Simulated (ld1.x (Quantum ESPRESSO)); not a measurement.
# Pseudopotential generation for astatine: TM, PBE

Do these settings give a usable potential? It is generated, then checked for transferability, scattering, ghosts and hardness.

Method: ld1.x (Quantum ESPRESSO) 7.5, PBE, scalar-relativistic.

### 1 Settings

Typed settings, in words:

```
element                 : astatine (At, Z = 85)
type                    : norm-conserving Troullier–Martins (Kleinman–Bylander form)
frozen core             : [Xe] 4f14
valence charge          : 17
reference configuration : 5d10 6s2 6p5
partial waves           : 6s (bound): rc 1.80 bohr; 6p (bound): rc 2.20 bohr; 5d (bound): rc 1.65 bohr
local potential         : the d channel
core correction         : not asked for
```

The outer shells as boxes (Hund's rule for the drawing; the calculation is spin-unpolarised):

```
[Xe] core
4f [↑↓][↑↓][↑↓][↑↓][↑↓][↑↓][↑↓]
5d [↑↓][↑↓][↑↓][↑↓][↑↓]
6s [↑↓]
6p [↑↓][↑↓][↑ ]
```

The nodes and maxima of the atom's own shells, from an earlier all-electron run, set the scale for the radii.

All-electron outer shells of the reference configuration (PBE, scalar-relativistic, ld1.x):

```csv
shell,level (eV),outermost node (bohr),outermost maximum (bohr)
5s,-186.52,0.43,0.74
5p,-116.83,0.46,0.82
5d,-39.62,0.49,0.97
6s,-19.37,0.93,1.70
6p,-6.67,1.07,2.19
```

### 2 Generating the potential

Input file At.in:

```
 &input
   title='At', zed=85., rel=1, dft='PBE', iswitch=3,
   config='[Xe] 4f14 5d10 6s2 6p5',
   nld=3, rlderiv=2.40, eminld=-5.0, emaxld=5.0, deld=0.02
 /
 &inputp
   pseudotype=2, tm=.true., lloc=2,
   nlcc=.false.,
   file_pseudopw='At.UPF', file_wfcaegen='ae.wfc', file_wfcncgen='nc.wfc', file_beta='beta', file_chi='chi'
 /
3
6S  1  0   2.00   0.00  1.80  1.80  0.0
6P  2  1   5.00   0.00  2.20  2.20  0.0
5D  3  2  10.00   0.00  1.65  1.65  0.0
 &test
   configts(1)='5d10 6s2 6p5'
 /
```

Started as:

```sh
$ ld1.x < At.in > At.out
```

The output, At.out (without the banner and most projector matrices):

```text
     Program LD1 v.7.5
     --------------------------- All-electron run ----------------------------

     At
     scalar relativistic calculation

     atomic number is 85.00
     dft =PBE   lsd =0 sic =0 latt =0  beta=0.20 tr2=1.0E-14
     Exchange-correlation= PBE
                           (   1   4   3   4   0   0   0)
     mesh =1285 r(mesh) = 100.21809 a.u. xmin = -7.00 dx = 0.01250
     1 Ry =  13.60569312 eV, c = 137.03599908

     n l     nl                  e(Ry)          e(Ha)          e(eV)
     1 0     1S 1( 2.00)     -7051.8143     -3525.9072    -95944.8215
     2 0     2S 1( 2.00)     -1278.3993      -639.1996    -17393.5081
     2 1     2P 1( 6.00)     -1086.8586      -543.4293    -14787.4641
     3 0     3S 1( 2.00)      -311.9139      -155.9569     -4243.8047
     3 1     3P 1( 6.00)      -257.5942      -128.7971     -3504.7476
     4 0     4S 1( 2.00)       -73.4660       -36.7330      -999.5559
     4 1     4P 1( 6.00)       -55.6838       -27.8419      -757.6169
     3 2     3D 1(10.00)      -204.8386      -102.4193     -2786.9709
     5 0     5S 1( 2.00)       -13.7093        -6.8546      -186.5245
     5 1     5P 1( 6.00)        -8.5867        -4.2934      -116.8281
     4 2     4D 1(10.00)       -35.9179       -17.9590      -488.6882
     4 3     4F 1(14.00)       -14.2949        -7.1475      -194.4923
     5 2     5D 1(10.00)        -2.9123        -1.4561       -39.6237
     6 0     6S 1( 2.00)        -1.4240        -0.7120       -19.3740
     6 1     6P 1( 5.00)        -0.4900        -0.2450        -6.6669

     final scf error:  7.9E-16 reached in  26 iterations

     Etot =  -45735.860677 Ry,  -22867.930338 Ha, -622268.085087 eV

     Ekin =   52288.473810 Ry,   26144.236905 Ha,  711420.928535 eV
     Encl = -114639.010834 Ry,  -57319.505417 Ha,-1559743.201325 eV
     Eh   =   17436.947746 Ry,    8718.473873 Ha,  237241.760040 eV
     Exc  =    -822.271400 Ry,    -411.135700 Ha,  -11187.572337 eV

     normalization and overlap integrals

     s(1S/1S) =  1.000000  <r> =   0.0153  <r2> =    0.0003  r(max) =   0.0093
     s(2S/2S) =  1.000000  <r> =   0.0643  <r2> =    0.0049  r(max) =   0.0541
     s(2P/2P) =  1.000000  <r> =   0.0588  <r2> =    0.0042  r(max) =   0.0454
     s(3S/3S) =  1.000000  <r> =   0.1659  <r2> =    0.0315  r(max) =   0.1526
     s(3P/3P) =  1.000000  <r> =   0.1685  <r2> =    0.0329  r(max) =   0.1545
     s(4S/4S) =  1.000000  <r> =   0.3632  <r2> =    0.1488  r(max) =   0.3438
     s(4P/4P) =  1.000000  <r> =   0.3884  <r2> =    0.1713  r(max) =   0.3614
     s(3D/3D) =  1.000000  <r> =   0.1528  <r2> =    0.0273  r(max) =   0.1265
     s(5S/5S) =  1.000000  <r> =   0.7885  <r2> =    0.6956  r(max) =   0.7370
     s(5P/5P) =  1.000000  <r> =   0.8950  <r2> =    0.9011  r(max) =   0.8248
     s(4D/4D) =  1.000000  <r> =   0.4064  <r2> =    0.1903  r(max) =   0.3706
     s(4F/4F) =  1.000000  <r> =   0.4177  <r2> =    0.2071  r(max) =   0.3270
     s(5D/5D) =  1.000000  <r> =   1.1226  <r2> =    1.4476  r(max) =   0.9703
     s(6S/6S) =  1.000000  <r> =   1.9533  <r2> =    4.3023  r(max) =   1.7029
     s(6P/6P) =  1.000000  <r> =   2.6349  <r2> =    7.9908  r(max) =   2.1866

     ------------------------ End of All-electron run ------------------------

     --------------------- Generating NC pseudopotential ---------------------

      Generating local pot.: lloc=2, matching radius rcloc =   1.6500

      Wfc   6S  rcut= 1.790  Using Troullier-Martins method

      Wfc   6P  rcut= 2.187  Using Troullier-Martins method

     ------------------- End of pseudopotential generation -------------------

     [... the all-electron block is printed once more ...]


     Computing logarithmic derivative in   2.40156
     Computing logarithmic derivative in   2.40156
     Computing the partial wave expansion
     R is outside the sphere for l=    0 j= 0.00
     R is outside the sphere for l=    1 j= 0.00
       no projector for channel:   2

     ---------------------- Testing the pseudopotential ----------------------

     At
     scalar relativistic calculation

     atomic number is 85.00   valence charge is 17.00
     dft =PBE   lsd =0 sic =0 latt =0  beta=0.20 tr2=1.0E-14
     mesh =1285 r(mesh) = 100.21809 xmin = -7.00 dx = 0.01250

     n l     nl             e AE (Ry)        e PS (Ry)    De AE-PS (Ry)
     3 2     5D   1(10.00)       -2.91229       -2.91229        0.00001
     1 0     6S   1( 2.00)       -1.42396       -1.42397        0.00001
     2 1     6P   1( 5.00)       -0.49001       -0.49001        0.00000

     eps = 6.9E-15  iter = 28

     Etot =  -45735.860677 Ry,  -22867.930338 Ha, -622268.085087 eV
     Etotps =  -190.344302 Ry,     -95.172151 Ha,   -2589.766161 eV

     Ekin =      96.821646 Ry,      48.410823 Ha,    1317.325601 eV
     Encl =    -436.102331 Ry,    -218.051165 Ha,   -5933.474484 eV
     Ehrt =     161.712792 Ry,      80.856396 Ha,    2200.214626 eV
     Ecxc =     -19.212846 Ry,      -9.606423 Ha,    -261.404092 eV
     Epseu=       6.436437 Ry,       3.218219 Ha,      87.572189 eV

     ---------------------- End of pseudopotential test ----------------------
```

Wall time 2.7 s (1 thread of Neoverse-V2, shared host). (Generation and the later configuration tests together.)

Partial waves on a coarse radial grid (AE all-electron, PS pseudo):

```csv
r (bohr),6s AE,6s PS,6p AE,6p PS
0.110,-0.1967,0.0165,-0.1437,0.0022
0.220,0.1666,0.0348,0.0963,0.0087
0.330,0.2424,0.0566,0.2027,0.0200
0.440,-0.1003,0.0843,0.0103,0.0362
0.550,-0.3782,0.1203,-0.2079,0.0579
0.660,-0.4375,0.1674,-0.3217,0.0858
0.770,-0.3190,0.2280,-0.3203,0.1204
0.880,-0.1070,0.3037,-0.2363,0.1623
0.990,0.1296,0.3936,-0.1072,0.2118
1.100,0.3484,0.4935,0.0376,0.2683
1.210,0.5288,0.5954,0.1792,0.3307
1.320,0.6650,0.6892,0.3069,0.3967
1.430,0.7586,0.7648,0.4160,0.4632
1.540,0.8148,0.8158,0.5049,0.5264
1.650,0.8405,0.8405,0.5744,0.5825
1.760,0.8422,0.8422,0.6263,0.6286
1.870,0.8259,0.8259,0.6625,0.6629
1.980,0.7964,0.7964,0.6854,0.6854
2.090,0.7577,0.7577,0.6969,0.6969
2.200,0.7133,0.7133,0.6991,0.6991
2.310,0.6656,0.6656,0.6937,0.6937
2.420,0.6165,0.6165,0.6824,0.6824
2.530,0.5676,0.5676,0.6662,0.6662
2.640,0.5198,0.5198,0.6464,0.6464
2.750,0.4740,0.4740,0.6239,0.6239
2.860,0.4305,0.4305,0.5996,0.5996
```

[end of part 1 of 2]
